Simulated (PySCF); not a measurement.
# C6H10FN: runs on many settings, part 2 of 2

PySCF 2.14.0. Atoms count from 0. Earlier steps stand in the parts before.

## Step 6: J couplings: OLYP/pcseg-1

Job settings and geometry (Å):

```
{"job": {"kind": "j", "xc": "OLYP", "basis": "pcseg-1"}, "charge": 0, "multiplicity": 1}
C      3.169277     0.914201    -0.293843
C      2.135740    -0.032130    -0.780496
N      1.009390    -0.117686    -0.210863
C      0.064163    -1.004146    -0.669936
C     -1.123786    -1.086090    -0.068906
F     -2.025969    -1.974525    -0.547996
C     -1.604502    -0.295997     1.097908
C     -2.768625     0.618291     0.708992
H      4.067811     0.367721    -0.008502
H      3.444088     1.606287    -1.089076
H      2.794338     1.470197     0.560099
H      2.407772    -0.645636    -1.652921
H      0.290606    -1.644599    -1.523902
H     -1.937892    -0.988767     1.875453
H     -0.764657     0.288526     1.470079
H     -2.448908     1.339654    -0.039075
H     -3.128201     1.157366     1.581615
H     -3.589402     0.033651     0.299734
```

Method: OLYP/pcseg-1 indirect spin-spin coupling, non-relativistic, gas phase.

Log:

```text
coarse grid: 14864 points
cycle   1  E = -388.8595932410  dE =  7.666e-01  |g| = 6.246e-01  |ddm| = 4.241e+00
cycle   2  E = -388.7191013570  dE =  1.405e-01  |g| = 1.005e+00  |ddm| = 1.907e+00
cycle   3  E = -388.9477963727  dE = -2.287e-01  |g| = 1.957e-01  |ddm| = 1.269e+00
cycle   4  E = -388.9558634323  dE = -8.067e-03  |g| = 6.287e-02  |ddm| = 2.223e-01
cycle   5  E = -388.9566069484  dE = -7.435e-04  |g| = 2.682e-02  |ddm| = 7.985e-02
cycle   6  E = -388.9567671903  dE = -1.602e-04  |g| = 8.086e-03  |ddm| = 3.440e-02
cycle   7  E = -388.9567771542  dE = -9.964e-06  |g| = 5.231e-03  |ddm| = 1.367e-02
cycle   8  E = -388.9567846630  dE = -7.509e-06  |g| = 9.782e-04  |ddm| = 6.637e-03
final grid: 143568 points
cycle   9  E = -388.9993233851  dE = -5.932e-05  |g| = 1.286e-02  |ddm| = 5.558e-02
cycle  10  E = -388.9992724704  dE =  5.091e-05  |g| = 2.019e-02  |ddm| = 3.118e-02
cycle  11  E = -388.9993588865  dE = -8.642e-05  |g| = 3.165e-03  |ddm| = 1.979e-02
cycle  12  E = -388.9993612965  dE = -2.410e-06  |g| = 6.176e-04  |ddm| = 3.975e-03
cycle  13  E = -388.9993613763  dE = -7.980e-08  |g| = 2.551e-04  |ddm| = 8.595e-04
cycle  14  E = -388.9993613909  dE = -1.461e-08  |g| = 5.796e-05  |ddm| = 2.826e-04
cycle  15  E = -388.9993613916  dE = -6.487e-10  |g| = 2.274e-05  |ddm| = 8.088e-05
converged SCF energy = -388.9993613916

Indirect spin-spin couplings (Hz)
  i      j    bonds     total        FC       PSO       DSO        SD
  0 C    1 C    1     57.782    59.237    -1.654     0.199         -
  0 C    2 N    2    -10.471   -10.782     0.342     0.013    -0.044
  0 C    3 C    3      9.543     9.565     0.054    -0.077         -
  0 C    4 C    4     -1.102    -1.100     0.040    -0.042         -
  0 C    5 F    5      0.284    -0.307     0.567    -0.187     0.210
  0 C    6 C    5      0.247     0.255     0.012    -0.020         -
  0 C    7 C    6     -0.324    -0.317     0.016    -0.022         -
  0 C    8 H    1    129.987   128.429     0.932     0.626         -
  0 C    9 H    1    129.968   128.410     0.932     0.626         -
  0 C   10 H    1    135.101   133.779     0.674     0.648         -
  0 C   11 H    2     12.889    13.179     0.020    -0.309         -
  0 C   12 H    4     -0.208    -0.142     0.196    -0.263         -
  0 C   13 H    6     -0.473    -0.426     0.100    -0.147         -
  1 C    2 N    1    -16.711   -21.757     6.554    -0.083    -1.425
  1 C    3 C    2     -2.974    -2.811    -0.123    -0.040         -
  1 C    4 C    3     13.063    12.417     0.722    -0.076         -
  1 C    5 F    4     17.208     4.845     4.241    -0.254     8.376
  1 C    6 C    4     -0.876    -0.824    -0.000    -0.052         -
  1 C    7 C    5      1.232     1.241     0.033    -0.042         -
  1 C    8 H    2     -6.152    -6.040     0.013    -0.125         -
  1 C    9 H    2     -6.076    -5.955     0.005    -0.126         -
  1 C   10 H    2     -5.189    -4.838    -0.188    -0.163         -
  1 C   11 H    1    146.578   145.981    -0.400     0.997         -
  1 C   12 H    3      7.529     7.913    -0.428     0.043         -
  1 C   13 H    5      1.634     1.714     0.185    -0.265         -
  2 N    3 C    1     -8.336   -10.146     2.266    -0.112    -0.344
  2 N    4 C    2     -9.392    -9.849     0.017    -0.017     0.457
  2 N    5 F    3      1.442     0.073     0.180     0.121     1.069
  2 N    6 C    3     -2.195    -2.249     0.078    -0.023    -0.001
  2 N    7 C    4      0.403     0.392     0.002     0.001     0.009
  2 N    8 H    3     -3.776    -4.020     0.085     0.146     0.013
  2 N    9 H    3     -3.775    -4.025     0.086     0.148     0.016
  2 N   10 H    3     -1.933    -2.193     0.300    -0.065     0.025
  2 N   11 H    2      4.343     2.954     1.178     0.211    -0.000
  2 N   12 H    2      1.190     0.703     0.347     0.128     0.012
  2 N   13 H    4      0.273     0.208     0.015     0.056    -0.006
  3 C    4 C    1    111.079   118.854    -8.091     0.316         -
  3 C    5 F    2     34.512    40.813   -14.627    -0.086     8.412
  3 C    6 C    2      3.153     3.356    -0.194    -0.009         -
  3 C    7 C    3      2.941     2.901     0.077    -0.037         -
  3 C    8 H    4     -2.271    -2.164     0.151    -0.258         -
  3 C    9 H    4     -2.216    -2.109     0.153    -0.260         -
  3 C   10 H    4     -0.555    -0.453     0.144    -0.247         -
  3 C   11 H    3     10.491    10.735    -0.354     0.110         -
  3 C   12 H    1    154.037   152.884    -0.015     1.168         -
  3 C   13 H    3      3.883     3.979     0.231    -0.327         -
  3 C   14 H    3      0.092     0.332    -0.357     0.117         -
  3 C   15 H    4     -0.163    -0.194    -0.004     0.034         -
  3 C   16 H    4      0.432     0.494     0.240    -0.302         -
  3 C   17 H    4     -0.217    -0.181     0.187    -0.222         -
  4 C    5 F    1   -258.380  -247.222   -12.301     1.014     0.130
  4 C    6 C    1     56.027    57.729    -2.007     0.305         -
  4 C    7 C    2     -4.266    -4.135    -0.182     0.052         -
  4 C    8 H    5      2.652     2.701     0.121    -0.171         -
  4 C    9 H    5      2.622     2.673     0.122    -0.172         -
  4 C   11 H    4     -2.120    -2.195     0.291    -0.216         -
  4 C   12 H    2     -1.325     0.105    -1.226    -0.204         -
  4 C   13 H    2     -8.795    -8.697    -0.204     0.106         -
  4 C   14 H    2      2.428     2.601    -0.332     0.158         -
  4 C   15 H    3      1.538     1.474    -0.125     0.190         -
  4 C   16 H    3      7.778     7.891     0.219    -0.332         -
  4 C   17 H    3      2.231     2.277    -0.187     0.140         -
  5 F    6 C    2     16.160    19.976    -4.498    -0.038     0.720
  5 F    7 C    3     -1.367    -0.550    -0.565    -0.005    -0.248
  5 F    8 H    6      3.135     3.493     0.415    -0.662    -0.111
  5 F    9 H    6      3.101     3.466     0.421    -0.668    -0.117
  5 F   11 H    5     -1.421    -2.031     1.220    -0.582    -0.028
  5 F   12 H    3      4.391     7.953    -2.743     0.129    -0.948
  5 F   13 H    3      3.821     3.260     0.750    -0.026    -0.162
  5 F   14 H    3     29.374    31.976    -0.781    -1.953     0.132
  5 F   15 H    4      0.204     0.157     1.006    -0.510    -0.449
  5 F   16 H    4     -0.651    -0.051     0.704    -1.218    -0.085
  5 F   17 H    4      0.765     0.761    -0.808     0.958    -0.146
  6 C    7 C    1     38.430    38.399    -0.167     0.198         -
  6 C    8 H    6     -0.621    -0.577     0.077    -0.122         -
  6 C    9 H    6     -0.611    -0.565     0.079    -0.125         -
  6 C   11 H    5      0.771     0.867     0.134    -0.230         -
  6 C   12 H    3      2.624     2.852     0.226    -0.454         -
  6 C   13 H    1    136.997   135.393     0.641     0.963         -
  6 C   14 H    1    139.947   138.549     0.426     0.972         -
  6 C   15 H    2     -2.493    -2.555     0.170    -0.108         -
  6 C   16 H    2     -0.984    -1.049     0.199    -0.134         -
  6 C   17 H    2     -3.105    -3.165     0.168    -0.109         -
  7 C    8 H    7      0.817     0.861     0.095    -0.139         -
  7 C    9 H    7      0.870     0.900     0.059    -0.089         -
  7 C   11 H    6     -0.621    -0.565     0.121    -0.178         -
  7 C   12 H    4     -1.154    -1.073     0.206    -0.286         -
  7 C   13 H    2     -3.667    -3.736     0.223    -0.155         -
  7 C   14 H    2     -3.040    -3.080     0.199    -0.159         -
  7 C   15 H    1    130.439   129.029     0.738     0.672         -
  7 C   16 H    1    129.986   128.521     0.835     0.631         -
  7 C   17 H    1    130.243   128.828     0.731     0.684         -
  8 H    9 H    2    -15.809   -15.326     2.212    -2.695         -
  8 H   10 H    2    -10.819   -10.205     2.175    -2.788         -
  8 H   11 H    3      1.814     1.989     0.513    -0.687         -
  8 H   13 H    7      1.041     1.224     0.358    -0.541         -
  8 H   15 H    8     -0.201    -0.047     0.304    -0.458         -
  8 H   17 H    8     -0.270    -0.052     0.447    -0.665         -
  9 H   10 H    2    -10.733   -10.118     2.176    -2.791         -
  9 H   11 H    3      1.847     2.014     0.499    -0.666         -
  9 H   13 H    7      0.891     1.139     0.500    -0.747         -
  9 H   17 H    8     -0.230    -0.049     0.359    -0.539         -
 10 H   11 H    3      6.908     7.990     1.843    -2.925         -
 10 H   12 H    5     -0.441    -0.010     0.822    -1.253         -
 10 H   14 H    7      0.324     0.012    -0.775     1.086         -
 10 H   17 H    8     -0.155    -0.001     0.313    -0.467         -
 11 H   12 H    4      0.953     0.340    -1.191     1.804         -
 11 H   13 H    6     -1.088    -0.738     0.646    -0.996         -
 11 H   14 H    6     -0.475    -0.148     0.597    -0.924         -
 11 H   16 H    7     -0.351    -0.076     0.547    -0.823         -
 11 H   17 H    7     -0.192     0.058     0.469    -0.718         -
 12 H   13 H    4     -1.751    -1.164     1.069    -1.656         -
 12 H   14 H    4     -0.429     0.261     1.027    -1.716         -
 12 H   17 H    5     -0.244     0.095     0.629    -0.968         -
 13 H   14 H    2    -12.031   -11.678     1.693    -2.046         -
 13 H   15 H    3     10.077    10.975     1.858    -2.756         -
 13 H   16 H    3      2.448     2.496     0.292    -0.340         -
 13 H   17 H    3      2.078     2.120     0.329    -0.371         -
 14 H   15 H    3      2.320     2.328     0.215    -0.223         -
 14 H   16 H    3      2.258     2.355     0.353    -0.450         -
 14 H   17 H    3     10.955    11.836     1.819    -2.699         -
 15 H   16 H    2    -10.997   -10.424     2.073    -2.647         -
 15 H   17 H    2    -10.580   -10.080     1.970    -2.469         -
 16 H   17 H    2    -11.097   -10.547     2.060    -2.609         -
```

Wall time 56 s (1 thread of Arm Neoverse N1, shared host); peak memory 0.6 GiB.

This basis has no tight s functions, so the Fermi-contact terms are rough.

A choice of the couplings up to four bonds, sorted by the number of bonds, with means over like pairs; isotopes 13C, 19F, 1H, 15N:

```
   pair  bonds  J (Hz)  Fermi contact (Hz)  dihedral (°)
  C4–F5      1  -258.4              -247.2             –
 C3–H12      1   154.0               152.9             –
 C1–H11      1   146.6               146.0             –
 C6–H13      1   138.5               137.0             –
  C0–H8      1   131.7               130.2             –
 C7–H15      1   130.2               128.8             –
  C3–C4      1   111.1               118.9             –
  C0–C1      1    57.8                59.2             –
  C4–C6      1    56.0                57.7             –
  C3–F5      2    34.5                40.8             –
  F5–C6      2    16.2                20.0             –
 C0–H11      2    12.9                13.2             –
  H8–H9      2   -12.5               -11.9             –
H13–H14      2   -12.0               -11.7             –
H15–H16      2   -10.9               -10.4             –
  C0–N2      2   -10.5               -10.8             –
  N2–C4      2    -9.4                -9.8             –
  C1–H8      2    -5.8                -5.6             –
 F5–H13      3    16.6                17.6             –
  C1–C4      3    13.1                12.4          -180
 C3–H11      3    10.5                10.7             0
  C0–C3      3     9.5                 9.6          -180
 C1–H12      3     7.5                 7.9             1
H13–H15      3     5.0                 5.4             –
 F5–H12      3     4.4                 8.0             0
 C4–H15      3     3.8                 3.9             –
 H8–H11      3     3.5                 4.0             –
  C1–F5      4    17.2                 4.8             –
 C4–H11      4    -2.1                -2.2             –
  C3–H8      4    -1.7                -1.6             –
 C7–H12      4    -1.2                -1.1             –
  C0–C4      4    -1.1                -1.1             –
H12–H13      4    -1.1                -0.5             –
```

The spin-dipole term was solved for some atoms only; pairs without it lack that part.

Quadrupole couplings from the field gradients of the same density:

```
atom  isotope  eQq/h (MHz)     η
  N2      14N       -4.679  0.13
```

Joined with the shifts from before (PBE0/pcSseg-1, scaled to CDCl3), the couplings predict the line list below for 400 MHz.

¹H NMR δ 7.38 (qdd, J = 3.5, 1.4, 1.0 Hz, 1H), 6.47 (dq, J = 4.4, 1.0 Hz, 1H), 2.89 (dqd, J = 16.6, 5.0, 1.1 Hz, 2H), 2.15 (dd, J = 3.5, 2.1 Hz, 3H), 1.25 (t, J = 5.0 Hz, 3H). The letters are first-order; like nuclei with unlike couplings give more lines.

## Step 7: What came out

This closing draws on all 2 parts.

| quantity | value |
| --- | --- |
| ¹³C shifts against TMS (PBE0/pcSseg-1) | 181.3, 160.6, 128.4, 27.2, 26.0, 13.8 ppm |
| ¹H shifts against TMS (PBE0/pcSseg-1, means over atoms taken as alike) | 7.72, 6.75, 2.96, 2.17, 1.21 ppm |
| ¹⁵N shifts against NH3 (PBE0/pcSseg-1) | 358.0 ppm |
| ¹⁹F shifts against CFCl3 (PBE0/pcSseg-1) | -123.1 ppm |
| lowest singlet (PBE0/def2-SVPD) | 4.86 eV (255 nm), f = 0.000 |
| brightest single state of those computed | state 2, 5.52 eV, f = 0.655 |
| lowest triplet | 3.23 eV |
| largest coupling of the table (OLYP/pcseg-1) | ¹J(C,F) C4–F5, -258.4 Hz |
| property runs in this session | 5, of which 1 failed and 1 gave unsound results |

In words: Single values in the summary come from the first run of each kind that ended normally (PBE0/pcSseg-1; PBE0/def2-SVPD; OLYP/pcseg-1), which need not be the best level. At PBE0/pcSseg-1: The widest tensor belongs to N2: span 617 ppm, with a paramagnetic part of -424 ppm. The first singlet state (HOMO−1→LUMO 0.99) lies at 4.86 eV and is dark; of the 6 states computed, the strongest absorption comes from state 2 at 5.52 eV. The lowest triplet lies 1.63 eV below the lowest singlet (triplets in Tamm-Dancoff, singlets in full TDDFT). Of the pairs tabulated at OLYP/pcseg-1, C4–F5 couples most strongly (-258.4 Hz; Fermi contact -247.2 Hz). Couplings across rotatable bonds belong to this one conformer; where others are populated, the observed values are averages. Couplings from bases without tight functions are rough.
